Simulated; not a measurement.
# C₂H₄AlB₂Cl: geometry optimisation

Method: RKS r2SCAN-D4/def2-SVP; program: unnamed code.

## (1) Starting geometry

SMILES `[AlH2][C]1=CBB1Cl`, 10 atoms, charge 0, spin multiplicity 1.

Atoms are counted from 1 here; the program's logs count them from 0.

Bond lengths: Al1–C2 1.958 Å, Al1–H7 1.600 Å, Al1–H8 1.597 Å, C2–C3 1.408 Å, C2–B5 1.543 Å, C3–B4 1.520 Å, C3–H9 1.106 Å, B4–B5 1.646 Å, B4–H10 1.210 Å, B5–Cl6 1.762 Å. Angles: C2–Al1–H7 118.1°, C2–Al1–H8 118.9°, H7–Al1–H8 122.9°, Al1–C2–C3 138.7°, Al1–C2–B5 135.5°, C3–C2–B5 84.9°, C2–C3–B4 90.3°, C2–C3–H9 128.3°, B4–C3–H9 140.7°, C3–B4–B5 78.0°, C3–B4–H10 133.1°, B5–B4–H10 146.4°, C2–B5–B4 81.2°, C2–B5–Cl6 130.3°, B4–B5–Cl6 147.3°.

As a file:

```
Al   -1.2786   -1.6331   -0.3703
C    -0.0752   -0.1447    0.0416
C     1.1098    0.0893    0.7647
B     1.4886    1.2013   -0.2000
B    -0.1419    1.3916   -0.0817
Cl   -1.4911    2.4976    0.1653
H    -2.2208   -2.1871    0.7977
H    -1.3276   -2.1937   -1.8649
H     1.5342   -0.5055    1.5946
H     2.4858    1.4330   -0.8440
```

## (2) Relaxation

File input.yaml:

```yaml
crystal:
  periodic: [false, false, false]
  atoms:
    - { symbol: Al, position_ang: [-1.278554, -1.633061, -0.370284] }
    - { symbol: C, position_ang: [-0.075222, -0.144657, 0.041591] }
    - { symbol: C, position_ang: [1.109777, 0.089307, 0.764721] }
    - { symbol: B, position_ang: [1.488558, 1.201271, -0.199963] }
    - { symbol: B, position_ang: [-0.141945, 1.391609, -0.081693] }
    - { symbol: Cl, position_ang: [-1.491136, 2.49763, 0.165277] }
    - { symbol: H, position_ang: [-2.220784, -2.187112, 0.797656] }
    - { symbol: H, position_ang: [-1.327648, -2.193713, -1.864916] }
    - { symbol: H, position_ang: [1.534154, -0.505534, 1.594589] }
    - { symbol: H, position_ang: [2.4858, 1.432961, -0.843977] }
basis:
  gaussian: { orbitals: def2-SVP }
hamiltonian:
  xc: r2scan
  dispersion: d4
output:
  forces: true
relax:
  f_tol: 0.003
  max_steps: 120
```

On the command line:

```
$ dft run input.yaml --threads 1 --pin off --max-ram 2560MiB --backend cpu --events-out ev --progress --plain --runs-dir out
```

What time and memory should one allow on 1 thread of Intel Xeon Platinum 8488C (Sapphire Rapids), shared host?

About 69 s, with a peak of 0.19 GiB.
